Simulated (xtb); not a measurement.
# CH7ClOSi2 (SMILES CO[SiH]([SiH3])Cl) at GFN2-xTB

We compute the harmonic vibrations of CH7ClOSi2. 

Program for the calculation: xtb 6.7.1 later snapshot.

### 1 The system as given

The species is CH7ClOSi2 (12 atoms), meant as a singlet with charge 0. As SMILES, `CO[SiH]([SiH3])Cl`. Geometry: optimised at GFN2-xTB. This is one conformer, not always the lowest.

Bond lengths: C1–O2 1.399 Å, O2–Si3 1.622 Å, Si3–Si4 2.297 Å, Si3–Cl5 2.042 Å, C1–H6 1.092 Å, C1–H7 1.090 Å, C1–H8 1.092 Å, Si3–H9 1.470 Å, Si4–H10 1.467 Å, Si4–H11 1.466 Å, Si4–H12 1.465 Å. Some angles: C1–O2–Si3 129.8°, O2–Si3–Si4 101.0°, O2–Si3–Cl5 108.4°, Si4–Si3–Cl5 114.8°, O2–C1–H6 110.7°, O2–C1–H7 107.9°, O2–C1–H8 110.4°, O2–Si3–H9 110.1°, Si4–Si3–H9 120.1°, Cl5–Si3–H9 102.2°.

### 2 The harmonic vibrations at GFN2-xTB

Input file start.xyz:

```xyz
12

C      0.96225     1.81165     0.87092
O      0.60061     0.69262     0.11244
Si    -0.35078    -0.56239     0.50195
Si    -0.57076    -1.59311    -1.53889
Cl    -2.08992     0.16435     1.28677
H      0.08399     2.26079     1.33946
H      1.42666     2.53548     0.20129
H      1.67368     1.53024     1.65011
H      0.21973    -1.29577     1.64051
H     -1.27444    -0.80148    -2.55344
H     -1.33220    -2.83478    -1.37096
H      0.72809    -1.96270    -2.10617
```

Run with:

```sh
$ xtb start.xyz --chrg 0 --hess --raman --ptb | tee xtb.out
```

The program printed:

```text
* xtb version 6.7.1
[...]
          :  # basis functions                  45          :
[...]
          :  # electrons                        32          :
[...]
          :  Hamiltonian                  GFN2-xTB          :
[...]
          :  net charge                          0          :
          :  unpaired electrons                  0          :
[...]
   *** convergence criteria satisfied after 15 iterations ***
[...]
         ::                     SUMMARY                     ::
         :::::::::::::::::::::::::::::::::::::::::::::::::::::
         :: total energy             -17.867015084974 Eh    ::
         :: gradient norm              0.000034894196 Eh/a0 ::
         :: HOMO-LUMO gap              4.506752296973 eV    ::
         ::.................................................::
         :: SCC energy               -17.988534215514 Eh    ::
         :: -> isotropic ES            0.046471104456 Eh    ::
         :: -> anisotropic ES          0.000511892443 Eh    ::
         :: -> anisotropic XC          0.000954928437 Eh    ::
         :: -> dispersion             -0.008478910428 Eh    ::
         :: repulsion energy           0.121519130540 Eh    ::
         :: add. restraining           0.000000000000 Eh    ::
         :: total charge               0.000000000000 e     ::
         :::::::::::::::::::::::::::::::::::::::::::::::::::::
[...]
        16        2.0000           -0.3802110             -10.3461 (HOMO)
        17                         -0.2145906              -5.8393 (LUMO)
[...]
     #   Z          covCN         q      C6AA      α(0)
     1   6          3.677     0.048    19.991     6.406
     2   8          1.621    -0.381    20.496     6.111
     3  14          3.490     0.484   101.398    19.510
     4  14          3.700     0.384   100.074    19.159
     5  17          0.803    -0.296   108.519    15.936
     6   1          0.924     0.036     2.497     2.471
     7   1          0.925     0.051     2.307     2.375
     8   1          0.924     0.035     2.516     2.481
     9   1          0.917    -0.069     4.600     3.354
    10   1          0.917    -0.077     4.820     3.434
    11   1          0.918    -0.119     6.277     3.918
    12   1          0.918    -0.096     5.435     3.646
[...]
molecular dipole:
                 x           y           z       tot (Debye)
 q only:        0.668      -0.316      -0.312
   full:        0.740       0.096       0.065       1.905
molecular quadrupole (traceless):
[...]
 projected vibrational frequencies (cm⁻¹)
eigval :       -0.00    -0.00    -0.00     0.00     0.00     0.00
eigval :       30.87    80.72    99.03   104.74   115.50   209.07
eigval :      285.53   396.49   467.99   471.77   530.76   663.41
eigval :      693.62   758.57   791.73   796.94   804.61  1120.43
eigval :     1128.53  1146.90  1412.93  1480.34  1483.53  2164.22
eigval :     2233.38  2240.82  2249.15  2960.67  2970.13  2998.97
 reduced masses (amu)
    1:      5.07    2:      8.96    3:      6.16    4:      8.21    5:      7.12    6:     11.90
[...]
         ::                  THERMODYNAMIC                  ::
         :::::::::::::::::::::::::::::::::::::::::::::::::::::
         :: total free energy         -17.827057213642 Eh   ::
         ::.................................................::
         :: total energy              -17.867015085163 Eh   ::
         :: zero point energy           0.074931983672 Eh   ::
         :: G(RRHO) w/o ZPVE           -0.034974112151 Eh   ::
         :: G(RRHO) contrib.            0.039957871521 Eh   ::
         :::::::::::::::::::::::::::::::::::::::::::::::::::::
[...]
          | TOTAL ENERGY              -17.867015085163 Eh   |
          | TOTAL ENTHALPY            -17.781839564771 Eh   |
          | TOTAL FREE ENERGY         -17.827057213642 Eh   |
          | GRADIENT NORM               0.000035268636 Eh/α |
[...]
```

Standard error:

```text
normal termination of xtb
```

Run time: 5.3 s. Hardware: 1 thread of Arm Neoverse N1, shared host.

### 3 Outcome

At GFN2-xTB:

| quantity | value |
| --- | --- |
| total energy | -17.86702 Eh |
| dipole moment | 1.91 D |
| HOMO energy | -10.35 eV |
| LUMO energy | -5.84 eV |
| HOMO–LUMO gap | 4.51 eV |
| dispersion energy | -22.26 kJ/mol |
| mean polarisability (D4 model) | 88.8 bohr³ |
| lowest harmonic wavenumber | 31 cm⁻¹ |
| highest harmonic wavenumber | 2999 cm⁻¹ |
| zero-point energy | 196.7 kJ/mol |

All 30 modes are real, so the shape is a minimum at this level.
